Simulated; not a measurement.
# Te2S3: a trial structure relaxed, part 2 of 3

Aim: relax Te2S3 from this start, A-type sesquioxide type (P-3m1, No. 164), and see where it ends.

DFT r2SCAN, scalar-relativistic, plane waves, PAW. Earlier steps stand in the parts before.

## (3) Coarse relaxation

The input, input.yaml:

```yaml
crystal:
  lattice:
    - [4.5397245952, 0.0, 0.0]
    - [-2.2698622976, 3.9315168256, 0.0]
    - [0.0, 0.0, 7.0630740529]
  atoms:
    - { symbol: Te, position: [0.3333333333, 0.6666666667, 0.245] }
    - { symbol: Te, position: [0.6666666667, 0.3333333333, 0.755] }
    - { symbol: S, position: [0.0, 0.0, 0.0] }
    - { symbol: S, position: [0.3333333333, 0.6666666667, 0.645] }
    - { symbol: S, position: [0.6666666667, 0.3333333333, 0.355] }
basis:
  ecutwfc: 500
kpoints:
  mp_grid: { grid: [6, 6, 4] }
hamiltonian:
  xc: r2scan
scf:
  occupations: { method: gaussian, width: 0.1 }
  lower_state_search: "off"
output:
  forces: true
  stress: true
  eigenvalues: true
relax:
  adjacent_minimum: "off"
  f_tol: 0.04
  max_steps: 70
  cell: { stress_tol: 0.4 }
```

The run is started by

```sh
> dft run input.yaml --threads 1 --pin off --max-ram 2560MiB --backend cpu --events-out ev --progress --plain --runs-dir out
```

Standard output:

```text
Warning: RAYON_NUM_THREADS=1 ignored (pool sized by the plan → 1); use --threads N
Engine: dft, aarch64-unknown-linux-gnu
Pseudopotentials: kind: paw
Pseudopotential: Te, paw, valence charge 16, recommended cutoff 500 eV (meta_gga), Te.paw
Pseudopotential: S, paw, valence charge 6, recommended cutoff 500 eV (meta_gga), S.paw
Functional definition: r2SCAN
  parameter k0 = 0.174
  parameter k1 = 0.065
  parameter a1 = 4.9479
  exchange = r2scan_x(k0 = k0, k1 = k1, a1 = a1)
  correlation = r2scan_c
Crystal: 5 atoms, lattice volume = 126.062 Å³
Basis set: ecut = 500 eV, 3199 PW (Γ), exchange–correlation on 144×144×216 points (64 copies of the dense FFT grid, shifted against one another)
Bands: 30, of which v1, the nominal top of the filled ones, is band 25 counted from 1 (24 counted from 0)
Symmetry: 12 space group operations
Space group: P-3m1 (ITA 164), of the structure as read, at distance tolerance 5.0e-5 Å
k-points: 24 of 144
Non-local potential: Te, projectors of the file, l = 0: 2, l = 1: 2, l = 2: 2, l = 3: 2
Non-local potential: S, projectors of the file, l = 0: 2, l = 1: 2, l = 2: 2
PAW form: soft (Blöchl's): semilocal exchange-correlation on the pseudo side does not see the compensation charge
PAW frozen core: Te, regenerated for the run's functional (the file was generated under x = pbe(κ = 0.804, μ = 0.2195149727645171), c = pbe(β = 0.06672455060314922))
PAW frozen core: S, regenerated for the run's functional (the file was generated under x = pbe(κ = 0.804, μ = 0.2195149727645171), c = pbe(β = 0.06672455060314922))
PAW one-centre angular grid: Te, 590 points (default); XC on 160 Gauss nodes
PAW one-centre angular grid: S, 302 points (default); XC on 160 Gauss nodes
Initial density: superposition of atomic densities (neutral atoms: chi_scale 0, normalization atom), corrected by the library's trained network
Initial wavefunctions: pseudopotential atomic-orbital guess
Functional: x = r2scan, c = r2scan; τ floored in thin density (d = 2e-4 eV/Å³)
SCF iter   1: F=-16704.755907 eV  HF=-16704.745995 eV  |F-HF|=9.91e-3  |Δ(HF+E_count)|=         —  Δρ=4.80e-3  dr2=3.02e-2  dr2_τ=5.55e-3  ethr=1.77e-3  ⟨swp⟩=6.4  Hψ=3302  notcnv=0
preconditioner: auto → LDOS  [metal: Δε(μ)=0.054 eV  Ē_g=7.999 eV  σ=0.100 eV  W_gap=0.29  n_scr=22 (ndim 8)  ℏωp=18.1 eV  f_vac=0.029  D(μ)=3.29/eV (n_scr^D=22)  β→1.0]
SCF iter   2: F=-16704.767502 eV  HF=-16704.768105 eV  |F-HF|=6.04e-4  |Δ(HF+E_count)|=   2.21e-2  Δρ=1.23e-3  dr2=1.95e-3  dr2_τ=2.47e-4  ethr=6.05e-5  ⟨swp⟩=2.0  Hψ=1399  notcnv=0
SCF iter   3: F=-16704.768231 eV  HF=-16704.768401 eV  |F-HF|=1.71e-4  |Δ(HF+E_count)|=   2.96e-4  Δρ=4.87e-4  dr2=3.05e-4  dr2_τ=1.65e-5  ethr=3.89e-6  ⟨swp⟩=2.0  Hψ=1411  notcnv=0
SCF iter   4: F=-16704.768345 eV  HF=-16704.768349 eV  |F-HF|=3.90e-6  |Δ(HF+E_count)|=   5.25e-5  Δρ=1.34e-4  dr2=2.60e-5  dr2_τ=1.82e-6  ethr=6.11e-7  ⟨swp⟩=2.0  Hψ=1410  notcnv=0
SCF iter   5: F=-16704.768360 eV  HF=-16704.768361 eV  |F-HF|=6.92e-7  |Δ(HF+E_count)|=   1.21e-5  Δρ=4.89e-5  dr2=3.68e-6  dr2_τ=1.38e-7  ethr=5.20e-8  ⟨swp⟩=2.0  Hψ=1319  notcnv=0
SCF iter   6: F=-16704.768362 eV  HF=-16704.768362 eV  |F-HF|=1.31e-7  |Δ(HF+E_count)|=   8.04e-7  Δρ=1.44e-5  dr2=4.38e-7  dr2_τ=1.60e-8  ethr=7.36e-9  ⟨swp⟩=3.0  Hψ=1365  notcnv=0
SCF iter   7: F=-16704.768362 eV  HF=-16704.768362 eV  |F-HF|=1.25e-8  |Δ(HF+E_count)|=   1.20e-7  Δρ=3.89e-6  dr2=3.49e-8  dr2_τ=3.74e-10  ethr=2.00e-10  ⟨swp⟩=7.4  Hψ=3257  notcnv=0
SCF 1 converged in 7 iterations: F = -16704.768362 eV  dr2 = 3.49e-8
relax step   1: F+E_penalty+E_count = -16704.76836182 eV  Δ(F+E_penalty+E_count) = +0.000e0 eV  max|allowed force component| = 4.777e-1 eV/Å  Δτ_max = 0.0000 Å  P = -2.636 GPa  Ω = 126.062 Å³  (7 SCF iters, dr2 threshold 1.00e-7 eV, accepted)
Crystal: 5 atoms, lattice volume = 115.718 Å³
Basis set: ecut = 500 eV, 2923 PW (Γ), exchange–correlation on 144×144×216 points (64 copies of the dense FFT grid, shifted against one another)
Initial density: handed on by an earlier stage of this run
Initial wavefunctions: those handed on with the density
iter 1 solved again at ethr=2.92e-4 eV; its pass at ethr=3.10e-3 eV (dr2=1.46e-1 eV) is discarded
SCF iter   1: F=-16704.843180 eV  HF=-16704.736140 eV  |F-HF|=1.07e-1  |Δ(HF+E_count)|=         —  Δρ=7.51e-3  dr2=1.44e-1  dr2_τ=5.09e-1  ethr=2.92e-4  ⟨swp⟩=1.4  Hψ=4227  notcnv=0
preconditioner: auto → LDOS  [metal: Δε(μ)=0.044 eV  Ē_g=8.391 eV  σ=0.100 eV  W_gap=0.24  n_scr=22 (ndim 8)  ℏωp=18.9 eV  f_vac=0.028  D(μ)=3.18/eV (n_scr^D=22)  β→1.0]
SCF iter   2: F=-16704.971189 eV  HF=-16704.978691 eV  |F-HF|=7.50e-3  |Δ(HF+E_count)|=   2.43e-1  Δρ=3.67e-3  dr2=1.68e-2  dr2_τ=2.36e-3  ethr=2.89e-4  ⟨swp⟩=2.2  Hψ=1482  notcnv=0
SCF iter   3: F=-16704.975343 eV  HF=-16704.976460 eV  |F-HF|=1.12e-3  |Δ(HF+E_count)|=   2.23e-3  Δρ=1.49e-3  dr2=2.61e-3  dr2_τ=1.17e-4  ethr=3.36e-5  ⟨swp⟩=2.0  Hψ=1532  notcnv=0
SCF iter   4: F=-16704.976409 eV  HF=-16704.976618 eV  |F-HF|=2.10e-4  |Δ(HF+E_count)|=   1.58e-4  Δρ=5.39e-4  dr2=4.91e-4  dr2_τ=1.20e-5  ethr=5.22e-6  ⟨swp⟩=2.0  Hψ=1412  notcnv=0
SCF iter   5: F=-16704.976635 eV  HF=-16704.976636 eV  |F-HF|=1.17e-6  |Δ(HF+E_count)|=   1.78e-5  Δρ=1.89e-4  dr2=4.62e-5  dr2_τ=1.18e-6  ethr=9.83e-7  ⟨swp⟩=2.0  Hψ=1181  notcnv=0
SCF iter   6: F=-16704.976648 eV  HF=-16704.976649 eV  |F-HF|=1.10e-6  |Δ(HF+E_count)|=   1.26e-5  Δρ=5.52e-5  dr2=5.20e-6  dr2_τ=1.23e-7  ethr=9.24e-8  ⟨swp⟩=2.9  Hψ=1335  notcnv=0
SCF iter   7: F=-16704.976649 eV  HF=-16704.976649 eV  |F-HF|=6.36e-9  |Δ(HF+E_count)|=   7.27e-7  Δρ=1.07e-5  dr2=1.86e-7  dr2_τ=5.93e-9  ethr=1.00e-9  ⟨swp⟩=5.0  Hψ=3452  notcnv=0
SCF 2 converged in 7 iterations: F = -16704.976649 eV  dr2 = 1.86e-7
relax step   2: F+E_penalty+E_count = -16704.97664944 eV  Δ(F+E_penalty+E_count) = -2.083e-1 eV  max|allowed force component| = 3.901e-1 eV/Å  Δτ_max = 0.1792 Å  P = +0.676 GPa  Ω = 115.718 Å³  energy of the carried Pulay correction = +1.256e-3 eV  (7 SCF iters, dr2 threshold 5.00e-7 eV, accepted)
Crystal: 5 atoms, lattice volume = 112.605 Å³
Basis set: ecut = 500 eV, 2827 PW (Γ), exchange–correlation on 144×144×216 points (64 copies of the dense FFT grid, shifted against one another)
iter 1 solved again at ethr=2.10e-4 eV; its pass at ethr=3.10e-3 eV (dr2=1.05e-1 eV) is discarded
SCF iter   1: F=-16704.979667 eV  HF=-16704.510363 eV  |F-HF|=4.69e-1  |Δ(HF+E_count)|=         —  Δρ=9.34e-3  dr2=1.06e-1  dr2_τ=6.69e-1  ethr=2.10e-4  ⟨swp⟩=2.0  Hψ=4130  notcnv=0
preconditioner: auto → LDOS  [metal: Δε(μ)=0.038 eV  Ē_g=8.646 eV  σ=0.100 eV  W_gap=0.21  n_scr=22 (ndim 8)  ℏωp=19.2 eV  f_vac=0.040  D(μ)=3.86/eV (n_scr^D=34)  β→1.0]
SCF iter   2: F=-16705.063885 eV  HF=-16705.097286 eV  |F-HF|=3.34e-2  |Δ(HF+E_count)|=   5.87e-1  Δρ=4.97e-3  dr2=4.79e-2  dr2_τ=1.25e-3  ethr=2.10e-4  ⟨swp⟩=3.0  Hψ=1536  notcnv=0
SCF iter   3: F=-16705.083766 eV  HF=-16705.086366 eV  |F-HF|=2.60e-3  |Δ(HF+E_count)|=   1.09e-2  Δρ=2.26e-3  dr2=5.99e-3  dr2_τ=2.70e-4  ethr=9.59e-5  ⟨swp⟩=2.0  Hψ=1589  notcnv=0  defer=3
SCF iter   4: F=-16705.085719 eV  HF=-16705.086401 eV  |F-HF|=6.82e-4  |Δ(HF+E_count)|=   3.46e-5  Δρ=7.65e-4  dr2=1.19e-3  dr2_τ=2.85e-5  ethr=1.20e-5  ⟨swp⟩=2.0  Hψ=1408  notcnv=0  defer=3
SCF iter   5: F=-16705.086269 eV  HF=-16705.086398 eV  |F-HF|=1.29e-4  |Δ(HF+E_count)|=   3.34e-6  Δρ=4.12e-4  dr2=2.77e-4  dr2_τ=4.62e-6  ethr=2.38e-6  ⟨swp⟩=2.6  Hψ=1336  notcnv=0  defer=3
SCF iter   6: F=-16705.086359 eV  HF=-16705.086387 eV  |F-HF|=2.80e-5  |Δ(HF+E_count)|=   1.03e-5  Δρ=1.74e-4  dr2=5.50e-5  dr2_τ=3.48e-7  ethr=5.55e-7  ⟨swp⟩=2.3  Hψ=964  notcnv=0  defer=3
SCF iter   7: F=-16705.086376 eV  HF=-16705.086380 eV  |F-HF|=3.74e-6  |Δ(HF+E_count)|=   7.23e-6  Δρ=5.91e-5  dr2=6.30e-6  dr2_τ=5.30e-8  ethr=1.10e-7  ⟨swp⟩=2.2  Hψ=937  notcnv=0  defer=3
SCF iter   8: F=-16705.086379 eV  HF=-16705.086379 eV  |F-HF|=4.29e-10  |Δ(HF+E_count)|=   1.23e-6  Δρ=1.01e-5  dr2=1.02e-7  dr2_τ=2.02e-9  ethr=1.00e-9  ⟨swp⟩=5.1  Hψ=3535  notcnv=0
SCF 3 converged in 8 iterations: F = -16705.086379 eV  dr2 = 1.02e-7
relax step   3: F+E_penalty+E_count = -16705.08637890 eV  Δ(F+E_penalty+E_count) = -1.097e-1 eV  max|allowed force component| = 1.944e-1 eV/Å  Δτ_max = 0.1952 Å  P = +3.102 GPa  Ω = 112.605 Å³  energy of the carried Pulay correction = +1.655e-3 eV  (8 SCF iters, dr2 threshold 5.00e-7 eV, accepted)
[... from here on, the SCF cycles and remarks between the steps are left out ...]
relax step   4: F+E_penalty+E_count = -16705.31931307 eV  Δ(F+E_penalty+E_count) = -2.329e-1 eV  max|allowed force component| = 1.743e-1 eV/Å  Δτ_max = 0.0082 Å  P = +1.835 GPa  Ω = 116.158 Å³  energy of the carried Pulay correction = +1.200e-3 eV  (7 SCF iters, dr2 threshold 5.00e-7 eV, accepted)
relax step   5: F+E_penalty+E_count = -16705.51092585 eV  Δ(F+E_penalty+E_count) = -1.916e-1 eV  max|allowed force component| = 8.155e-2 eV/Å  Δτ_max = 0.0061 Å  P = +0.889 GPa  Ω = 119.527 Å³  energy of the carried Pulay correction = +7.809e-4 eV  (6 SCF iters, dr2 threshold 5.00e-7 eV, accepted)
relax step   6: F+E_penalty+E_count = -16705.63695667 eV  Δ(F+E_penalty+E_count) = -1.260e-1 eV  max|allowed force component| = 9.824e-2 eV/Å  Δτ_max = 0.0172 Å  P = +0.772 GPa  Ω = 122.075 Å³  energy of the carried Pulay correction = +4.716e-4 eV  (6 SCF iters, dr2 threshold 5.00e-7 eV, accepted)
relax step   7: F+E_penalty+E_count = -16705.69594691 eV  Δ(F+E_penalty+E_count) = -5.899e-2 eV  max|allowed force component| = 1.225e-1 eV/Å  Δτ_max = 0.0679 Å  P = +0.259 GPa  Ω = 126.825 Å³  energy of the carried Pulay correction = -8.863e-5 eV  (6 SCF iters, dr2 threshold 5.00e-7 eV, accepted)
relax step   8: F+E_penalty+E_count = -16705.68641747 eV  Δ(F+E_penalty+E_count) = +9.529e-3 eV  max|allowed force component| = 3.673e-1 eV/Å  Δτ_max = 0.0608 Å  P = +1.229 GPa  Ω = 127.252 Å³  energy of the carried Pulay correction = -1.379e-4 eV  (7 SCF iters, dr2 threshold 5.00e-7 eV, rejected (line search))
relax step   9: F+E_penalty+E_count = -16705.71167488 eV  Δ(F+E_penalty+E_count) = -1.573e-2 eV  max|allowed force component| = 3.562e-2 eV/Å  Δτ_max = 0.0111 Å  P = +0.079 GPa  Ω = 128.226 Å³  energy of the carried Pulay correction = -2.497e-4 eV  (8 SCF iters, accepted)
relax step  10: F+E_penalty+E_count = -16705.71509242 eV  Δ(F+E_penalty+E_count) = -3.418e-3 eV  max|allowed force component| = 2.398e-2 eV/Å  Δτ_max = 0.0215 Å  P = +0.011 GPa  Ω = 129.814 Å³  energy of the carried Pulay correction = -4.304e-4 eV  (6 SCF iters, dr2 threshold 5.00e-7 eV, accepted)
Basis set: ecut = 500 eV, 3373 PW (Γ), exchange–correlation on 128×128×256 points (64 copies of the dense FFT grid, shifted against one another)
Initial wavefunctions: pseudopotential atomic-orbital guess (no wavefunctions were taken with the density)
iter 1 solved again at ethr=1.61e-7 eV; its pass at ethr=3.10e-3 eV (dr2=8.07e-5 eV) is discarded
SCF iter   1: F=-16705.717188 eV  HF=-16705.716372 eV  |F-HF|=8.16e-4  |Δ(HF+E_count)|=         —  Δρ=2.98e-4  dr2=4.82e-6  dr2_τ=1.59e-5  ethr=1.61e-7  ⟨swp⟩=3.7  Hψ=5512  notcnv=0
preconditioner: auto → LDOS  [metal: Δε(μ)=0.037 eV  Ē_g=8.590 eV  σ=0.100 eV  W_gap=0.20  n_scr=36 (ndim 8)  ℏωp=17.9 eV  f_vac=0.060  D(μ)=1.58/eV (n_scr^D=4)  β→1.0]
SCF iter   2: F=-16705.717192 eV  HF=-16705.717193 eV  |F-HF|=5.62e-7  |Δ(HF+E_count)|=   8.21e-4  Δρ=1.93e-5  dr2=6.26e-7  dr2_τ=1.68e-8  ethr=9.64e-9  ⟨swp⟩=2.0  Hψ=1334  notcnv=0
SCF iter   3: F=-16705.717192 eV  HF=-16705.717193 eV  |F-HF|=1.01e-7  |Δ(HF+E_count)|=   1.84e-7  Δρ=7.85e-6  dr2=1.35e-7  dr2_τ=7.98e-9  ethr=1.25e-9  ⟨swp⟩=2.0  Hψ=1330  notcnv=0
SCF iter   4: F=-16705.717193 eV  HF=-16705.717193 eV  |F-HF|=1.90e-8  |Δ(HF+E_count)|=   1.03e-8  Δρ=2.55e-6  dr2=2.20e-8  dr2_τ=8.96e-10  ethr=2.69e-10  ⟨swp⟩=3.0  Hψ=1371  notcnv=0
SCF iter   5: F=-16705.717193 eV  HF=-16705.717193 eV  |F-HF|=2.44e-10  |Δ(HF+E_count)|=   1.91e-9  Δρ=5.06e-7  dr2=1.92e-10  dr2_τ=2.55e-11  ethr=6.40e-12  ⟨swp⟩=3.3  Hψ=2862  notcnv=0
SCF 11 converged in 5 iterations: F = -16705.717193 eV  dr2 = 1.92e-10
relax step  11: F+E_penalty+E_count = -16705.71719257 eV  Δ(F+E_penalty+E_count) = -2.100e-3 eV  max|allowed force component| = 2.339e-2 eV/Å  Δτ_max = 0.0000 Å  P = +0.019 GPa  Ω = 129.814 Å³  stress off target by 1.61e-1 GPa  SCF on the basis re-selected at this cell (its energy is not comparable with the rows above)  (5 SCF iters)
basis re-selected at this cell: Δ(F+E_penalty+E_count) = -2.100e-3 eV, ΔP = +0.008 GPa vs the last step (what re-selecting the basis moved, of the pressure what is left beyond the Pulay correction that the steps carried, after the strain that the cell walked since its last selection, with what the two solves' SCF thresholds leave and, on support functions, any second-order correction that the steps lacked; it is no measure of the basis error at this ecutwfc). The dense FFT grid was sized anew with the basis: this SCF ran on 32×32×64 points, the steps before it on 36×36×54, so part of this shift can come from that change (see relax.cell in the input reference). This SCF's stress stands 1.61e-1 GPa from its target on what of the cell is left free (relax.cell.stress_tol is 4.00e-1 GPa) and its largest allowed force component is 2.34e-2 eV/Å (relax.f_tol is 4.00e-2 eV/Å): within both
SCF converged after 5 iterations
Free energy (F): -16705.717193 eV
Harris-Foulkes:  -16705.717193 eV  (|F-HF|=2.44e-10)
Internal energy: -16705.709312 eV  (E = F + TS)
E sigma→0 (E₀):  -16705.713252 eV
Entropy (-TS):   -0.007881 eV (-1.576 meV/atom)
Fermi energy:    7.508484 eV
--- Per-component energies (eV) ---
  E_band       = -613.918929
  E_kinetic    = 673.331974
  E_local      = -3723.257461  (includes V_loc(G=0)·N_el)
  E_nonlocal   = -535.777198
  E_hartree    = 2120.731751
  E_xc         = -501.843444
  E_vxc        = -503.051220  (∫ρ·V_xc dr)
  E_paw        = -11198.997915  (= ΣΔE_a)
  E_vpaw       = -794.177838  (= ΣTr[D̂ρ^β])
  E_aug_tail   = -0.000069  (compensation charges beyond the density's cutoff)
  E_vtau       = 27.548751  (kinetic-family band-sum trace: ∫τ·v_τ [+ j·A + Jᵃ·Aᵃ] dr)
  E_ewald      = -3540.137362
  E_core_change = 0.240411  (= ΣΔE_core)
  E_smearing   = -0.007881  (= −TS)
  E_closure    = 0.000000  (closes the sum)
  Σ components = -16705.717193   (vs F -16705.717193, Δ=0.00e0)
--- Forces (eV/Å), atoms counted from 1 ---
  atom   1  Te     0.00000000     0.00000000    -0.00752524
  atom   2  Te     0.00000000    -0.00000000     0.00752524
  atom   3  S      0.00000000    -0.00000000     0.00000000
  atom   4  S      0.00000000     0.00000000    -0.02338908
  atom   5  S      0.00000000    -0.00000000     0.02338908
  max |Σ_I F_I| component: 9.25e-17 eV/Å
--- Stress (GPa, compression-positive) ---
       -0.052767       0.000000      -0.000000
       -0.000000      -0.052767      -0.000000
       -0.000000      -0.000000       0.161132
  P = ⅓ Tr σ = 0.0185 GPa (0.185 kbar)
--- Band table (eV; the first three rows and the last of 24) ---
  k-point 0: bands = ["-31.8194", "-31.8194", "-31.8193", "-31.8193", "-31.7315", "-31.7315", "-31.7298", "-31.7298", "-31.7051", "-31.7048", "-8.7561", "-7.7570", "-6.1621", "-2.5607", "-1.4407", "3.2387", "3.2387", "3.3364", "3.3364", "4.2194", "4.2194", "4.5637", "4.5717", "5.6123", "5.9167", "6.9247", "6.9247", "7.4584", "8.6409", "8.6409"]
  k-point 1: bands = ["-31.8194", "-31.8194", "-31.8193", "-31.8193", "-31.7315", "-31.7315", "-31.7298", "-31.7298", "-31.7051", "-31.7048", "-8.7338", "-7.8185", "-6.0937", "-2.6402", "-1.3942", "3.2072", "3.2072", "3.3867", "3.3867", "4.1917", "4.1917", "4.3904", "4.8032", "5.4882", "5.9814", "6.9244", "6.9244", "7.4992", "8.6691", "8.6691"]
  k-point 2: bands = ["-31.8194", "-31.8194", "-31.8193", "-31.8193", "-31.7315", "-31.7315", "-31.7298", "-31.7298", "-31.7051", "-31.7048", "-8.7093", "-7.8793", "-6.0273", "-2.7158", "-1.3526", "3.1877", "3.1877", "3.4267", "3.4267", "4.1625", "4.1625", "4.3218", "4.9806", "5.3213", "6.0419", "6.9239", "6.9239", "7.5357", "8.6977", "8.6977"]
  k-point 23: bands = ["-31.8182", "-31.8182", "-31.8180", "-31.8174", "-31.7331", "-31.7316", "-31.7316", "-31.7299", "-31.7033", "-31.7033", "-6.3280", "-6.1067", "-6.1067", "-5.1586", "-5.1586", "0.6780", "1.6228", "1.6228", "2.1023", "3.4740", "3.4740", "4.7664", "6.1533", "6.1533", "8.5975", "8.5975", "9.4630", "10.2039", "10.2039", "10.4451"]
--- Relaxed structure (10 steps of the walk, 9 accepted, 1 SCFs on fresh bases) ---
  F+E_penalty+E_count = -16705.71719257 eV   max|allowed force component| = 2.339e-2 eV/Å   (the final SCF, on the basis selected at the relaxed cell)
  cell:  # Å, volume = 129.8140 Å³
    - [4.187849192258318, 0.0, 0.0]
    - [-2.093924596129159, 3.626783787713845, -8.456568729327913e-33]
    - [0.0, -1.519244958575285e-32, 8.546901274062057]
  atoms:
    - { symbol: Te, position: [0.3333333333333333, 0.6666666666666666, 0.18403579020868224] }
    - { symbol: Te, position: [0.6666666666666666, 0.3333333333333333, 0.8159642097913177] }
    - { symbol: S, position: [1.942750469995726e-34, -1.3063185057666396e-35, -9.087370191848477e-19] }
    - { symbol: S, position: [0.3333333333333333, 0.6666666666666666, 0.6801938778887088] }
    - { symbol: S, position: [0.6666666666666666, 0.3333333333333333, 0.3198061221112913] }
```

Wall time 4.7 min (1 thread of Arm Neoverse N1, shared host); peak memory 0.75 GiB.

The steps of the relaxation:

```
step  energy from step 1 (eV/cell)  largest force component (eV/Å)  pressure (GPa)  volume (Å³)
   1                        0.0000                          0.4777           -2.64       126.06
   2                       -0.2083                          0.3901            0.68       115.72
   3                       -0.3180                          0.1944            3.10       112.61
   4                       -0.5510                          0.1743            1.84       116.16
   5                       -0.7426                          0.0816            0.89       119.53
   6                       -0.8686                          0.0982            0.77       122.07
   7                       -0.9276                          0.1225            0.26       126.83
   8                       -0.9181                          0.3673            1.23       127.25
   9                       -0.9433                          0.0356            0.08       128.23
  10                       -0.9467                          0.0240            0.01       129.81
  11                       -0.9488                          0.0234            0.02       129.81
```

Step 1 is the start. Step 11 repeats the geometry before it on a plane-wave basis chosen anew for that cell, so its energy need not be comparable with the rows above. Step 8 was tried and not accepted.

|  | before | after | change |
| --- | --- | --- | --- |
| a (Å) | 4.540 | 4.188 | -7.8 % |
| b (Å) | 4.540 | 4.188 | -7.8 % |
| c (Å) | 7.063 | 8.547 | +21.0 % |
| volume (Å³/atom) | 25.21 | 25.96 | +3.0 % |
| shortest distance (Å) | 2.734 | 2.682 | -1.9 % |
| space group (0.01 Å) | P-3m1 | P-3m1 | same |

Forces and stress were held to the start's 12 operations: a distortion of lower symmetry was not tested.

(Part 2 of 3 ends here.)
